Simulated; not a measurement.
# CH8BNOSi: molecular dynamics, part 2 of 2

Purpose: to follow the molecule's vibrations and see whether its bonds hold. The start is relaxed first. Runs: 150 steps of 0.5 fs under a Langevin thermostat at 700 K; 150 steps of 0.5 fs under a Nosé-Hoover thermostat at 1500 K. SMILES of the start: CBN[SiH2]O.

UKS PBE0-D4/STO-3G.

## (7) Snapshots as a file

Extended XYZ, with forces in eV/Å:

```xyz
13
time_fs=9.5 T=488 dE=0.4336
C    -2.149   -0.769   -0.631   -0.317   -1.241    2.127
B    -0.676   -0.262   -0.612    0.770    0.486   -2.526
N     0.248   -0.231    0.404   -1.625   -0.291    1.425
Si    1.857    0.320    0.546    3.281    0.278   -0.454
O     2.063    1.877    1.217    0.100   -0.724    0.368
H    -2.830   -0.061   -1.069   -0.426    0.673   -0.555
H    -2.510   -0.953    0.403   -0.057   -0.023   -0.464
H    -2.283   -1.728   -1.171    0.330    0.443    0.029
H    -0.275    0.131   -1.650    0.090   -0.071    0.059
H    -0.119   -0.440    1.334   -0.665   -0.607    0.875
H     2.707   -0.471    1.496   -1.116    0.374   -0.774
H     2.353    0.141   -0.826    0.047    0.360    0.507
H     1.648    2.542    0.597   -0.413    0.343   -0.614
13
time_fs=19.0 T=520 dE=0.4288
C    -2.226   -0.821   -0.575    1.042    0.485   -2.792
B    -0.726   -0.253   -0.673    0.929    0.103    1.705
N     0.197   -0.189    0.423   -1.168   -0.120   -0.233
Si    1.882    0.388    0.537   -1.145    0.858   -0.553
O     2.125    1.931    1.235   -0.677    0.582   -0.851
H    -2.825   -0.158   -1.293    0.302   -1.034    1.717
H    -2.612   -0.925    0.424   -0.668    0.298    0.636
H    -2.249   -1.832   -1.051    0.015    0.565    0.341
H    -0.362    0.187   -1.698    0.116   -0.120   -0.050
H    -0.138   -0.531    1.362   -0.167    0.113   -0.644
H     2.585   -0.393    1.444    0.626   -1.142    1.078
H     2.384    0.157   -0.767    0.424    0.288   -0.830
H     1.688    2.636    0.613    0.370   -0.878    0.477
13
time_fs=28.0 T=347 dE=0.6269
C    -2.218   -0.843   -0.561    1.837    0.493    0.551
B    -0.698   -0.195   -0.672   -1.489   -0.829    0.438
N     0.131   -0.134    0.446    1.481    0.591   -0.459
Si    1.893    0.459    0.522   -0.230   -2.423    1.740
O     2.165    1.988    1.260   -0.431   -0.463   -0.496
H    -2.779   -0.326   -1.304   -1.249    0.977   -0.522
H    -2.754   -0.852    0.418    0.623    0.297   -0.655
H    -2.235   -1.852   -0.944    0.339   -0.951    0.013
H    -0.374    0.189   -1.757    0.121   -0.032    0.784
H    -0.228   -0.620    1.305    0.237    0.499   -0.208
H     2.554   -0.514    1.545   -0.896    1.496   -1.648
H     2.471    0.260   -0.821   -0.374    0.359    0.507
H     1.690    2.664    0.668    0.030   -0.015   -0.046
13
time_fs=37.5 T=340 dE=0.6082
C    -2.153   -0.827   -0.585   -2.711    0.183    0.636
B    -0.747   -0.158   -0.645    1.527    0.610   -0.606
N     0.137   -0.038    0.423   -0.060   -0.477    0.231
Si    1.879    0.481    0.548   -2.265    2.056   -1.120
O     2.174    2.022    1.264    0.442   -1.875    0.903
H    -2.850   -0.320   -1.285    0.711   -0.557   -0.607
H    -2.794   -0.690    0.327    1.420   -0.354    0.079
H    -2.168   -1.919   -0.799    0.157    0.640   -0.123
H    -0.331    0.239   -1.666   -0.272    0.146   -0.215
H    -0.267   -0.583    1.216    0.667    0.505    0.681
H     2.430   -0.418    1.405    1.253   -1.681    1.626
H     2.461    0.433   -0.764   -0.044   -0.121   -0.365
H     1.707    2.702    0.725   -0.824    0.925   -1.119
13
time_fs=47.0 T=424 dE=0.5690
C    -2.207   -0.772   -0.600    3.258   -0.940   -1.148
B    -0.732   -0.115   -0.656   -0.017    0.448   -0.256
N     0.149    0.036    0.405   -1.283   -1.336    1.705
Si    1.818    0.527    0.578    1.898   -2.139    0.286
O     2.192    2.005    1.251   -0.670    1.268    0.634
H    -2.806   -0.383   -1.415   -0.513   -0.066   -0.127
H    -2.622   -0.593    0.348   -1.310    0.349    1.701
H    -2.066   -1.881   -0.701   -0.468    0.881   -0.132
H    -0.278    0.342   -1.607   -0.193    0.173   -1.183
H    -0.189   -0.452    1.272    0.132    0.465   -0.055
H     2.541   -0.497    1.446   -1.031    1.193   -0.915
H     2.432    0.558   -0.712   -0.091   -0.312   -0.734
H     1.628    2.658    0.706    0.288    0.016    0.224
13
time_fs=56.0 T=429 dE=0.6308
C    -2.163   -0.696   -0.624   -0.582   -0.467    0.351
B    -0.714   -0.056   -0.713    0.484    0.982   -0.194
N     0.099    0.026    0.444    0.326    0.517   -0.992
Si    1.781    0.531    0.599    0.789   -1.025   -3.536
O     2.207    1.985    1.254   -1.374    2.203    0.369
H    -2.840   -0.489   -1.496    0.455    0.505    1.133
H    -2.647   -0.515    0.392    0.308   -0.053   -1.655
H    -2.048   -1.789   -0.700    0.165   -0.132    0.269
H    -0.308    0.428   -1.772   -0.286   -0.769    1.486
H    -0.206   -0.330    1.356   -1.062   -0.489    0.354
H     2.504   -0.402    1.339    0.492   -1.157    0.912
H     2.333    0.573   -0.790   -0.622   -0.283    0.828
H     1.527    2.582    0.749    0.906    0.169    0.676
13
time_fs=65.5 T=412 dE=0.4860
C    -2.118   -0.654   -0.660   -0.691    0.832   -0.331
B    -0.698    0.045   -0.748   -0.326   -1.235    2.146
N     0.086    0.040    0.443   -1.218    0.415   -0.037
Si    1.797    0.514    0.548    0.063   -0.449    1.427
O     2.183    2.024    1.285    0.538   -1.752    0.350
H    -2.876   -0.408   -1.409    0.618   -0.046   -0.903
H    -2.660   -0.339    0.213   -0.023   -0.147    1.456
H    -2.022   -1.737   -0.639    0.046   -0.390    0.098
H    -0.341    0.395   -1.772    0.921    0.563   -0.707
H    -0.428   -0.258    1.339    0.869    0.317   -1.370
H     2.505   -0.471    1.396   -0.332    0.523   -0.643
H     2.122    0.460   -0.828    0.622    0.064   -0.782
H     1.507    2.633    0.905   -1.087    1.304   -0.702
13
time_fs=75.0 T=391 dE=0.7503
C    -2.155   -0.607   -0.673    1.258   -0.097    1.411
B    -0.717    0.076   -0.726    1.102   -0.295   -2.417
N     0.039    0.102    0.425    0.428    0.339    0.539
Si    1.811    0.496    0.527   -1.686    0.764   -1.447
O     2.129    2.024    1.292   -0.369   -0.302   -0.233
H    -2.797   -0.298   -1.488   -0.432   -0.439   -0.428
H    -2.585   -0.249    0.277   -0.486   -0.363   -0.230
H    -2.011   -1.730   -0.566   -0.562    1.420   -0.573
H    -0.152    0.417   -1.764   -0.995   -0.320    1.198
H    -0.556   -0.220    1.213    0.809    0.020    0.778
H     2.470   -0.481    1.397   -0.009    0.312   -0.502
H     2.025    0.420   -1.002    0.489    0.183    2.137
H     1.468    2.756    0.977    0.453   -1.223   -0.232
```

On run 1: Against a set 700 K the second half averages 408 K with a spread of 42 K; 46 meV/atom has gone into potential energy, and a thermostat that acts over some 100 fs has not made it up in 75 fs. No bond forms or breaks.

## (8) Run 2

150 steps of 0.5 fs under a Nosé-Hoover thermostat at 1500 K, starting from the last frame of an earlier run, with new velocities.

input.yaml

```yaml
crystal:
  periodic: [false, false, false]
  atoms:
    - { symbol: C, position_ang: [-2.15525, -0.607149, -0.673256] }
    - { symbol: B, position_ang: [-0.71715, 0.075717, -0.725569] }
    - { symbol: "N", position_ang: [0.038693, 0.102211, 0.424718] }
    - { symbol: Si, position_ang: [1.811255, 0.495599, 0.52686] }
    - { symbol: O, position_ang: [2.12928, 2.024307, 1.291522] }
    - { symbol: H, position_ang: [-2.796786, -0.297692, -1.487929] }
    - { symbol: H, position_ang: [-2.585331, -0.248721, 0.277168] }
    - { symbol: H, position_ang: [-2.011288, -1.72954, -0.565782] }
    - { symbol: H, position_ang: [-0.152457, 0.416849, -1.763559] }
    - { symbol: H, position_ang: [-0.556449, -0.219656, 1.212784] }
    - { symbol: H, position_ang: [2.470248, -0.481033, 1.397021] }
    - { symbol: H, position_ang: [2.02452, 0.420366, -1.002366] }
    - { symbol: H, position_ang: [1.467788, 2.756287, 0.977286] }
magnetization:
  spin_polarized: true
basis:
  gaussian: { orbitals: STO-3G }
hamiltonian:
  xc: pbe0
  dispersion: d4
md:
  timestep: 0.5
  n_steps: 150
  ensemble: nvt_nose_hoover
  temperature: 1500.0
  initial_velocities: maxwell_boltzmann
  seed: 694532
  nose_hoover: { tau: 20.0, chain_length: 3 }
```

Launch:

```sh
dft run input.yaml --threads 1 --pin off --max-ram 2048MiB --backend cpu --events-out ev --progress --plain --runs-dir out
```

The log of the run, cut to the lines that bear on the results:

```text
Warning: RAYON_NUM_THREADS=1 ignored (pool sized by the plan → 1); use --threads N
[...]
Functional definition: PBE0
[...]
530 factors; integrals over basis functions are off by at most 1.6e-5 eV
[...]
mean field -13090.25757826 eV, -481.0580931058 hartree, gradient 3.7e-6 eV, S^2 0.000000; 0 other end points of the search recorded, 0 dependent functions left out
[...]
reference -13090.25759784 eV, -481.0580938254 hartree; 24, 24 occupied and 13, 13 virtual orbitals, 530 factors
md step     0: t =     0.00 fs  T =  1500.0 K  F+E_penalty+E_count = -13090.45974388 eV  E_kin = 2.132790 eV  conserved = -13088.32695390 eV  (26 SCF iters)
[...]
md step    18: t =     9.00 fs  T =   869.9 K  F+E_penalty+E_count = -13089.52274856 eV  E_kin = 1.236905 eV  conserved = -13088.32057800 eV  (25 SCF iters, 3 dispersion substeps)
[...]
md step    36: t =    18.00 fs  T =  1500.8 K  F+E_penalty+E_count = -13090.16082996 eV  E_kin = 2.133913 eV  conserved = -13088.32346058 eV  (25 SCF iters, 3 dispersion substeps)
[...]
md step    54: t =    27.00 fs  T =  1239.1 K  F+E_penalty+E_count = -13089.31836806 eV  E_kin = 1.761832 eV  conserved = -13088.31985368 eV  (27 SCF iters, 3 dispersion substeps)
[...]
md step    72: t =    36.00 fs  T =  1623.8 K  F+E_penalty+E_count = -13089.25144293 eV  E_kin = 2.308844 eV  conserved = -13088.32001040 eV  (28 SCF iters, 3 dispersion substeps)
md step    73: t =    36.50 fs  T =  1560.3 K  F+E_penalty+E_count = -13089.13309897 eV  E_kin = 2.218594 eV  conserved = -13088.31714127 eV  (25 SCF iters, 3 dispersion substeps)
md step    74: t =    37.00 fs  T =  1502.8 K  F+E_penalty+E_count = -13089.02484483 eV  E_kin = 2.136762 eV  conserved = -13088.31402896 eV  (28 SCF iters, 3 dispersion substeps)
```

## (9) More of the same log: dynamics from the last frame of an earlier run

Output, continued, cut to the lines that bear on the results:

```text
md step    75: t =    37.50 fs  T =  1483.1 K  F+E_penalty+E_count = -13088.97344791 eV  E_kin = 2.108831 eV  conserved = -13088.31244455 eV  (28 SCF iters, 3 dispersion substeps)
[...]
md step    94: t =    47.00 fs  T =  1519.6 K  F+E_penalty+E_count = -13088.75293359 eV  E_kin = 2.160638 eV  conserved = -13088.30807400 eV  (27 SCF iters, 3 dispersion substeps)
[...]
md step   113: t =    56.50 fs  T =  1952.1 K  F+E_penalty+E_count = -13089.46337658 eV  E_kin = 2.775680 eV  conserved = -13088.31873736 eV  (28 SCF iters, 3 dispersion substeps)
[...]
md step   132: t =    66.00 fs  T =  1946.7 K  F+E_penalty+E_count = -13089.70743406 eV  E_kin = 2.767920 eV  conserved = -13088.32239469 eV  (28 SCF iters, 3 dispersion substeps)
[...]
Atom 3 at     1.787114     0.407688     0.898581 Å, force     0.603841     4.581557    -1.274550 eV/Å
Atom 4 at     1.750564     2.149311     0.523715 Å, force    -0.213448    -1.778030     3.322977 eV/Å
Atom 5 at    -2.812838    -0.357425    -0.142950 Å, force    -1.906791    -0.225753     0.970361 eV/Å
Atom 6 at    -2.021988    -1.121650    -1.557397 Å, force     0.531261    -0.489473     1.188655 eV/Å
Atom 7 at    -2.278962     0.493849    -1.578164 Å, force    -0.927613     1.251135    -0.062555 eV/Å
Atom 8 at    -1.000411     1.167729     0.483478 Å, force    -0.278784     3.434254     1.359734 eV/Å
Atom 9 at     0.624725    -1.431238    -0.107399 Å, force    -1.042102     2.872458     0.327484 eV/Å
Atom 10 at     2.139041     0.545197     2.266235 Å, force    -1.146877    -0.112545     1.163128 eV/Å
Atom 11 at     2.982111    -0.225021     0.548782 Å, force     0.934127    -1.083715    -1.356985 eV/Å
Atom 12 at     1.816424     2.574099    -0.364787 Å, force     0.094721    -1.131769    -1.874216 eV/Å
Dipole moment:     0.236135    -0.321134    -0.255247 e Å
```

Run time: 9.3 min. Hardware: 1 thread of Arm Neoverse V1, shared host; peak memory 0.14 GiB.

## (10) What the atoms did

The trajectory, every 8 steps (energies from step 0):

```tsv
time (fs)	T (K)	potential energy change (meV/atom)	conserved energy change (meV/atom)
0.0	1500	0.0	0.00
4.0	1401	11.5	0.23
8.0	820	77.2	0.80
12.0	1005	61.1	0.57
16.0	1306	37.7	0.60
20.0	1423	39.5	0.55
24.0	1175	82.4	0.65
28.0	1253	91.2	0.80
32.0	1786	55.5	0.40
36.0	1624	92.9	0.53
40.0	1755	91.8	0.30
44.0	1826	92.7	0.32
48.0	1737	107.9	1.01
52.0	2074	71.2	1.08
56.0	2003	72.2	0.66
60.0	1518	117.4	0.97
64.0	1644	96.1	1.13
68.0	1892	58.7	0.78
72.0	2123	17.6	-0.04
75.0	1408	85.8	0.66
```

time (fs), T (K) and a bar:
```
      0.0       1500 #############
      3.5       1326 ########
      6.5       1121 ####
     10.0        973 
     13.0       1085 ###
     16.5       1356 #########
     19.5       1451 ###########
     23.0       1248 #######
     26.0       1204 ######
     29.5       1461 ############
     32.5       1729 ##################
     36.0       1624 ###############
     39.0       1685 #################
     42.5       1477 ############
     45.5       1773 ###################
     49.0       2093 ###########################
     52.0       2074 ##########################
     55.5       2039 #########################
     58.5       1644 ################
     62.0       1746 ##################
     65.0       1772 ###################
     68.5       1871 #####################
     71.5       2234 ##############################
     75.0       1408 ##########
```

## (11) Frames from the trajectory

Extended XYZ, with forces in eV/Å:

```xyz
13
time_fs=9.5 T=927 dE=0.8601
C    -2.091   -0.603   -0.631   -1.542   -2.523   -0.490
B    -0.717    0.152   -0.808   -1.628   -0.796    4.501
N     0.047    0.125    0.404    1.472   -0.326   -0.328
Si    1.785    0.451    0.587    0.529    1.553    1.499
O     2.115    2.021    1.191   -1.280   -0.028    0.409
H    -2.898   -0.330   -1.324    0.210    0.600   -0.071
H    -2.544   -0.528    0.390    0.680    0.026   -0.643
H    -2.031   -1.733   -0.846    0.438    1.627    0.595
H    -0.652    0.950   -1.597    1.342    0.703   -1.671
H    -0.269   -0.340    1.308   -0.538   -0.059   -1.556
H     2.575   -0.287    1.507   -0.207   -1.386    0.311
H     2.490    0.623   -0.575    0.606   -0.940   -2.708
H     1.256    2.382    0.792   -0.083    1.548    0.153
13
time_fs=19.0 T=1482 dE=0.3776
C    -2.087   -0.639   -0.629    1.191   -0.744    0.469
B    -0.789    0.278   -0.717    0.585   -1.442    2.469
N     0.127    0.137    0.340   -2.888   -2.884    0.331
Si    1.805    0.439    0.643    0.673   -0.641   -0.736
O     2.029    2.030    1.097    2.570   -0.723    1.710
H    -2.884   -0.117   -1.177   -0.374   -0.925   -0.020
H    -2.357   -0.766    0.466   -0.014    0.031   -1.492
H    -1.794   -1.688   -1.042   -1.163    2.070    0.493
H    -0.502    0.973   -1.516    0.229    1.772   -2.316
H    -0.297   -0.692    0.895    1.412    1.624   -0.050
H     2.241   -0.653    1.522   -0.213    0.974    0.469
H     2.619    0.144   -0.515   -0.129    0.272   -0.406
H     1.335    2.644    0.810   -1.880    0.617   -0.921
13
time_fs=28.0 T=1253 dE=1.1858
C    -2.051   -0.623   -0.638   -1.915   -2.232    0.135
B    -0.831    0.432   -0.603   -0.825   -2.811   -1.470
N     0.144    0.066    0.266    0.933   -1.883    2.629
Si    1.849    0.414    0.672   -1.303   -1.847   -1.277
O     1.978    2.073    1.051    2.537   -1.218    1.076
H    -3.065   -0.323   -1.009    0.840    0.642    0.323
H    -2.288   -1.087    0.415    0.851    0.787   -2.247
H    -1.856   -1.516   -1.387    0.281    1.872    1.916
H    -0.522    1.002   -1.555   -0.296    1.464   -0.145
H    -0.022   -0.833    0.861   -0.718    1.991   -1.111
H     1.766   -0.467    1.880    1.365    0.967   -0.619
H     2.502   -0.333   -0.550   -0.033    1.628    1.996
H     1.224    2.529    0.634   -1.718    0.639   -1.205
13
time_fs=37.5 T=1483 dE=1.4863
C    -2.067   -0.585   -0.656    1.692   -2.265   -0.778
B    -0.889    0.463   -0.591    1.407    1.375    1.041
N     0.197   -0.035    0.244   -2.976   -1.038    0.787
Si    1.849    0.366    0.704    1.822    1.952    1.828
O     1.945    2.116    0.985    1.789   -2.488    0.239
H    -3.079   -0.146   -0.772    0.356   -0.782   -0.203
H    -1.987   -1.417    0.175   -0.645    2.136   -1.721
H    -1.656   -1.149   -1.623   -1.974    1.099    1.795
H    -0.942    1.604   -1.195    0.597   -2.722    1.130
H    -0.276   -0.776    0.932    1.830    1.589   -1.976
H     2.126    0.152    2.112   -0.173   -1.609   -0.145
H     2.932   -0.216   -0.145   -0.989    0.336    0.286
H     1.220    2.218    0.358   -2.736    2.417   -2.283
13
time_fs=47.0 T=1520 dE=1.7068
C    -2.035   -0.528   -0.732   -2.662   -2.485   -0.922
B    -0.869    0.453   -0.458   -1.486    4.197   -0.086
N     0.189   -0.105    0.192    1.815   -3.833    3.876
Si    1.872    0.373    0.794   -3.547    4.020    0.444
O     1.870    2.096    0.825    3.045   -3.159    4.378
H    -3.086   -0.160   -0.567    1.082    0.107    0.439
H    -1.921   -1.490   -0.069   -0.344    1.786   -1.855
H    -2.140   -0.813   -1.855    0.867    0.093    2.038
H    -1.035    1.729   -0.579    0.918   -2.801   -0.501
H    -0.199   -1.023    0.743    1.808    2.237   -2.201
H     2.372   -0.107    2.064   -1.181    0.108    0.617
H     2.967   -0.018    0.124    2.107   -1.344   -2.919
H     1.430    2.666    0.220   -2.422    1.073   -3.309
13
time_fs=56.0 T=2003 dE=0.9380
C    -2.087   -0.477   -0.827    1.734   -1.535    0.343
B    -0.870    0.477   -0.281    2.425   -1.434   -1.894
N     0.272   -0.211    0.232    0.018   -1.801   -0.748
Si    1.866    0.439    0.857   -1.058   -3.776   -2.926
O     1.827    2.068    0.727    0.647    1.987    2.472
H    -2.877   -0.092   -0.201   -1.683   -0.143   -0.300
H    -1.934   -1.587   -0.535   -0.074    2.135   -0.166
H    -2.329   -0.553   -1.929    0.073    1.034    1.308
H    -0.702    1.683   -0.539   -0.875   -1.617    0.958
H     0.382   -1.340    0.075   -1.042    3.643    0.755
H     1.888   -0.297    2.132    0.836    1.046   -0.156
H     2.774   -0.095   -0.271   -0.527    0.369    1.827
H     1.508    2.271   -0.178   -0.473    0.092   -1.473
13
time_fs=65.5 T=1873 dE=0.8754
C    -2.104   -0.375   -0.846    2.816   -1.097    0.291
B    -0.770    0.350   -0.200   -3.128    0.407   -0.059
N     0.353   -0.288    0.260   -0.088   -3.261   -3.314
Si    1.815    0.437    0.871    2.197   -2.103    0.418
O     1.790    2.124    0.644    0.249   -0.987    1.230
H    -3.013   -0.291   -0.281   -0.486    0.280    1.370
H    -1.889   -1.492   -0.922   -0.619    1.582   -0.785
H    -2.385    0.145   -1.764    0.383   -0.617   -0.809
H    -0.838    1.494   -0.067   -0.104    0.737    0.381
H     0.508   -1.189   -0.385   -0.215    1.758    2.648
H     1.897    0.113    2.314    0.345    0.137   -0.884
H     2.794   -0.296   -0.150   -1.014    1.381    2.175
H     1.679    1.896   -0.311   -0.336    1.784   -2.660
13
time_fs=75.0 T=1408 dE=1.1152
C    -2.044   -0.269   -0.855    1.191   -0.580   -2.942
B    -0.823    0.277   -0.106    2.118   -4.128    0.132
N     0.392   -0.384    0.197    0.043   -2.610   -0.954
Si    1.787    0.408    0.899    0.604    4.582   -1.275
O     1.751    2.149    0.524   -0.213   -1.778    3.323
H    -2.813   -0.357   -0.143   -1.907   -0.226    0.970
H    -2.022   -1.122   -1.557    0.531   -0.489    1.189
H    -2.279    0.494   -1.578   -0.928    1.251   -0.063
H    -1.000    1.168    0.483   -0.279    3.434    1.360
H     0.625   -1.431   -0.107   -1.042    2.873    0.328
H     2.139    0.545    2.266   -1.147   -0.113    1.163
H     2.982   -0.225    0.549    0.934   -1.084   -1.357
H     1.816    2.574   -0.365    0.095   -1.132   -1.874
```

On run 2: Against a set 1500 K the second half averages 1812 K with a spread of 241 K. The conserved energy strays from its start by at most 1.45 meV/atom, 0.8 % of the mean kinetic energy, which is good for a step of 0.5 fs. No bond forms or breaks.

## (12) Outcome

This closing draws on all 2 parts.

```
                                     quantity                                    value
                      relaxation of the start                 20 moves, 1.154 eV lower
                                run 1: length                      150 steps of 0.5 fs
      run 1: temperature, first and last step                            646 and 391 K
              run 1: temperature, second half            mean 408 K, from 305 to 489 K
         run 1: potential energy, second half  +46 meV/atom from this run's first step
                run 1: bonds formed or broken                                        0
                                run 2: length                      150 steps of 0.5 fs
      run 2: temperature, first and last step                          1500 and 1408 K
              run 2: temperature, second half         mean 1812 K, from 1370 to 2297 K
         run 2: potential energy, second half  +82 meV/atom from this run's first step
run 2: largest change of the conserved energy                            1.45 meV/atom
                run 2: bonds formed or broken                                        0
```

What this shows: Mean temperatures of the second halves: 408 K, 1812 K. No bond formed or broke in any run. Averages from a run of 75 fs with 13 atoms are rough. The nuclei move classically, without zero-point motion, which matters most for hydrogen. The basis is very small, so the numbers are rough.
